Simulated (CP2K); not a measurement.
# C2H6FGeN (SMILES C=N[CH](F)[GeH3]) at PM6

Aim: the vertical electron affinity of C2H6FGeN at PM6, from 2 runs. 

The results are computed with CP2K 2026.2.

2 further runs of the same task are left out: 2 set aside as unsound or not needed.

### Step 1. Starting point

The species is C2H6FGeN (11 atoms), meant as a singlet with charge 0. SMILES: `C=N[CH](F)[GeH3]`. The shape comes from a force field and isn't a relaxed structure. This is one conformer, not always the lowest.

Bond lengths: C1–N2 1.222 Å, N2–C3 1.431 Å, C3–F4 1.460 Å, C3–Ge5 1.961 Å, C1–H6 1.127 Å, C1–H7 1.104 Å, C3–H8 1.074 Å, Ge5–H9 1.609 Å, Ge5–H10 1.523 Å, Ge5–H11 1.542 Å. Some angles: C1–N2–C3 121.0°, N2–C3–F4 109.9°, N2–C3–Ge5 111.4°, F4–C3–Ge5 104.8°, N2–C1–H6 122.0°, N2–C1–H7 123.2°, N2–C3–H8 114.6°, F4–C3–H8 107.6°, Ge5–C3–H8 108.1°, C3–Ge5–H9 108.5°.

### Step 2. Energy and gradient at PM6

File molecule.xyz:

```xyz
11

C     -1.778100    -0.108900     0.666200
N     -0.693200    -0.500500     1.070200
C      0.346000    -0.862000     0.155400
F      1.428000    -1.529400     0.872500
Ge     1.177200     0.723400    -0.644700
H     -2.596600     0.214400     1.369900
H     -2.005900     0.046200    -0.403300
H      0.033900    -1.513000    -0.640100
H      1.717100     1.669700     0.538700
H      2.343700     0.313500    -1.534600
H      0.093400     1.489600    -1.429500
```

File mol.inp:

```
&FORCE_EVAL
 METHOD Quickstep
 &DFT
  &QS
   METHOD PM6
   EPS_DEFAULT 1.0E-10
   &SE
    &COULOMB
     CUTOFF [angstrom] 50
     RC_RANGE [angstrom] 0
    &END
    &EXCHANGE
     CUTOFF [angstrom] 50
     RC_RANGE [angstrom] 0
    &END
   &END
  &END
  &POISSON
   PERIODIC NONE
   POISSON_SOLVER ANALYTIC
  &END
  &SCF
   SCF_GUESS ATOMIC
   EPS_SCF 1.0E-07
   MAX_SCF 40
   &OT
    MINIMIZER CG
    PRECONDITIONER FULL_ALL
   &END
   &OUTER_SCF
    EPS_SCF 1.0E-07
    MAX_SCF 10
   &END
  &END
  &PRINT
   &MOMENTS
    PERIODIC F
    REFERENCE COM
    MAX_MOMENT 1
   &END
   &MO_CUBES
    NLUMO 3
    NHOMO -1
    WRITE_CUBE F
   &END
   &HIRSHFELD OFF
   &END
  &END
 &END
 &SUBSYS
  &CELL
   ABC 14.9 13.2 12.9
   PERIODIC NONE
  &END
  &TOPOLOGY
   COORD_FILE_NAME molecule.xyz
   COORD_FILE_FORMAT XYZ
   &CENTER_COORDINATES
   &END
  &END
 &END
 &PRINT
  &FORCES ON
  &END
 &END
&END

&GLOBAL
 PROJECT mol
 RUN_TYPE ENERGY_FORCE
 PRINT_LEVEL MEDIUM
&END
```

Run with:

```
$ OMP_NUM_THREADS=1 cp2k.psmp -i mol.inp -o mol.out
```

Output:

```text
CP2K| version string:                                       CP2K version 2026.2
[...]
 GLOBAL| Method name                                                        CP2K
[...]
 GLOBAL| Run type                                                   ENERGY_FORCE
[...]
                             - Atoms:                                         11
[...]
                             - Spherical basis functions:                     26
[...]
 Number of electrons:                                                         30
[...]
     1 OT CG       0.15E+00    0.0     0.28698577       -33.0920536637 -3.31E+01
[...]
     9 OT CG       0.42E+00    0.0     0.00000005       -38.7859454200 -4.77E-12
  *** SCF run converged in     9 steps ***
  Core-core repulsion energy [eV]:                           2159.22345423978186
  Core Hamiltonian energy [eV]:                             -1704.89378843679037
  Two-electron integral energy [eV]:                        -3019.49782973357333
  Electronic energy [eV]:                                   -3214.64270330357704
  Total energy [eV]:                                        -1055.41924906379518
  Atomic reference energy [eV]:                              1055.64403443003448
  Heat of formation [kcal/mol]:                                 5.18367410077308
[...]
 SE_DIPOLE| Moment [Debye]          1.56226240      -1.77544615       2.84391980
 SE_DIPOLE| Derivative [a.u.]       0.00000000       0.00000000       0.00000000
 *** WARNING in qs_scf_post_se.F:140 :: Printing of MO cube files not ***
 *** implemented for Semi-Empirical method.                           ***
 ENERGY| Total FORCE_EVAL ( QS ) energy [hartree]            -38.785945420027147
 FORCES| Atomic forces [hartree/bohr]
 FORCES|   Atom     x               y               z               |f|
 FORCES|      1 -9.69736155E-02  4.41403678E-02 -3.45032733E-02   1.11994330E-01
 FORCES|      2  8.66464606E-02 -3.84462259E-02  6.08729832E-02   1.12655410E-01
 FORCES|      3  5.54547976E-02 -1.21028442E-02  1.72770417E-02   5.93313541E-02
 FORCES|      4 -4.75295396E-02  2.50136753E-02 -2.35908983E-02   5.86623522E-02
 FORCES|      5  1.32391894E-02  3.12412049E-02  1.15626706E-02   3.58466786E-02
 FORCES|      6  9.58878730E-03 -6.30568515E-03 -7.90144166E-03   1.39333875E-02
 FORCES|      7 -1.34261438E-02  1.27196135E-03  2.67660061E-04   1.34889164E-02
 FORCES|      8 -1.79309253E-03 -2.25031593E-02 -1.07122783E-02   2.49872021E-02
 FORCES|      9 -8.67189230E-03 -1.61011380E-02 -1.72718667E-02   2.51548353E-02
 FORCES|     10 -8.82090706E-04 -1.67855761E-03  6.73933852E-04   2.01241807E-03
 FORCES|     11  4.34713948E-03 -4.52959928E-03  3.32546899E-03   7.10447995E-03
 FORCES| Sum     7.28583860E-16 -1.13797860E-15  8.60422844E-16
 FORCES| Total atomic force                                       1.60192297E-15
[...]
```

Run time: 0.62 s. Hardware: 1 thread of Arm Neoverse V2, shared host.

### Step 3. The doublet anion at the same level

molecule.xyz is that of step 2.

File qs.inp:

```
&GLOBAL
    PROJECT_NAME qs
    RUN_TYPE ENERGY_FORCE
    PRINT_LEVEL MEDIUM
&END GLOBAL

&FORCE_EVAL
    METHOD Quickstep
    &DFT
        CHARGE -1
        MULTIPLICITY 2
        UKS T
        &QS
            METHOD PM6
            EPS_DEFAULT 1.0E-10
            &SE
                &COULOMB
                    CUTOFF [angstrom] 50
                    RC_RANGE [angstrom] 0
                &END COULOMB
                &EXCHANGE
                    CUTOFF [angstrom] 50
                    RC_RANGE [angstrom] 0
                &END EXCHANGE
            &END SE
        &END QS
        &POISSON
            PERIODIC NONE
            POISSON_SOLVER ANALYTIC
        &END POISSON
        &SCF
            SCF_GUESS ATOMIC
            EPS_SCF 1.0E-07
            MAX_SCF 40
            &OT
                MINIMIZER CG
                PRECONDITIONER FULL_SINGLE_INVERSE
            &END OT
            &OUTER_SCF
                EPS_SCF 1.0E-07
                MAX_SCF 10
            &END OUTER_SCF
        &END SCF
        &PRINT
            &MOMENTS
                PERIODIC F
                REFERENCE COM
                MAX_MOMENT 1
            &END MOMENTS
            &MO_CUBES
                NLUMO 5
                NHOMO -1
                WRITE_CUBE F
            &END MO_CUBES
            &HIRSHFELD OFF
            &END HIRSHFELD
        &END PRINT
    &END DFT
    &SUBSYS
        &CELL
            ABC 14.9 13.2 12.9
            PERIODIC NONE
        &END CELL
        &TOPOLOGY
            COORD_FILE_NAME molecule.xyz
            COORD_FILE_FORMAT XYZ
            &CENTER_COORDINATES
            &END CENTER_COORDINATES
        &END TOPOLOGY
    &END SUBSYS
    &PRINT
        &FORCES ON
        &END FORCES
    &END PRINT
&END FORCE_EVAL
```

Run with:

```
$ OMP_NUM_THREADS=1 cp2k.psmp -i qs.inp > qs.out 2>&1
```

Output:

```text
CP2K| version string:                                       CP2K version 2026.2
[...]
 GLOBAL| Method name                                                        CP2K
[...]
 GLOBAL| Run type                                                   ENERGY_FORCE
[...]
                             - Atoms:                                         11
[...]
                             - Spherical basis functions:                     26
[...]
 Number of electrons:                                                         16
[...]
     1 OT CG       0.80E-01    0.0     0.12742453       -33.1781967678 -3.32E+01
[...]
     6 OT CG       0.51E+00    0.0     0.00000009       -38.7991076916 -2.16E-12
  *** SCF run converged in     6 steps ***
  Core-core repulsion energy [eV]:                           2159.22345423978186
  Core Hamiltonian energy [eV]:                             -1738.39537320737486
  Two-electron integral energy [eV]:                        -2953.21098743870652
  Electronic energy [eV]:                                   -3215.00086692672812
  Total energy [eV]:                                        -1055.77741268694649
  Atomic reference energy [eV]:                              1055.64403443003448
  Heat of formation [kcal/mol]:                                -3.07577591694552
[...]
 SE_DIPOLE| Moment [Debye]         -0.38453391      -1.78575791       3.08163495
 SE_DIPOLE| Derivative [a.u.]       0.00000000       0.00000000       0.00000000
 *** WARNING in qs_scf_post_se.F:140 :: Printing of MO cube files not ***
 *** implemented for Semi-Empirical method.                           ***
 ENERGY| Total FORCE_EVAL ( QS ) energy [hartree]            -38.799107691563272
 FORCES| Atomic forces [hartree/bohr]
 FORCES|   Atom     x               y               z               |f|
 FORCES|      1 -1.32749317E-01  5.59213939E-02 -4.79425906E-02   1.51815927E-01
 FORCES|      2  1.41067148E-01 -6.09832207E-02  5.48103459E-02   1.63165767E-01
 FORCES|      3 -2.62512410E-03 -4.08625982E-02  5.77240200E-02   7.07722099E-02
 FORCES|      4 -4.04813524E-02  2.15409587E-02 -2.11575260E-02   5.05014228E-02
 FORCES|      5  3.83924422E-02  7.36631968E-02 -1.73189216E-02   8.48539405E-02
 FORCES|      6  1.42788950E-02 -6.28912856E-03 -1.21664229E-02   1.97853942E-02
 FORCES|      7 -1.18044014E-02  8.96134390E-04  4.21240221E-03   1.25654798E-02
 FORCES|      8  3.58858722E-03 -1.43083110E-02 -8.92809934E-03   1.72428733E-02
 FORCES|      9 -1.16023815E-02 -2.10957704E-02 -1.87592293E-02   3.05213936E-02
 FORCES|     10 -3.68224701E-03 -1.10281419E-03  3.24665022E-03   5.03148884E-03
 FORCES|     11  5.61775141E-03 -7.37984077E-03  6.27937142E-03   1.12005217E-02
 FORCES| Sum     5.82867088E-16  1.04083409E-16  1.62370117E-15
 FORCES| Total atomic force                                       1.72828612E-15
[...]
```

Run time: 1.6 s. Hardware: 1 thread of Arm Neoverse V2, shared host.

### Step 4. Outcome

At PM6:

| quantity | value |
| --- | --- |
| singlet C2H6FGeN: total energy | -38.78595 Eh |
| singlet C2H6FGeN: dipole moment | 3.70 D |
| singlet C2H6FGeN: heat of formation at this unrelaxed shape | 5.2 kcal/mol |
| singlet C2H6FGeN: largest force on an atom | 5.793 eV/Å |
| doublet anion: total energy | -38.79911 Eh |
| doublet anion: heat of formation at this unrelaxed shape | -3.1 kcal/mol |
| doublet anion: largest force on an atom | 8.390 eV/Å |
| vertical electron affinity (to the doublet anion) | 0.358 eV |

**Reading.** At fixed nuclei the extra electron is bound by 0.36 eV (8.3 kcal/mol). The largest force (singlet C2H6FGeN) is 5.79 eV/Å: the shape isn't a stationary point for this species at this level. A minimal valence basis can't be trusted even for the sign of an electron affinity.
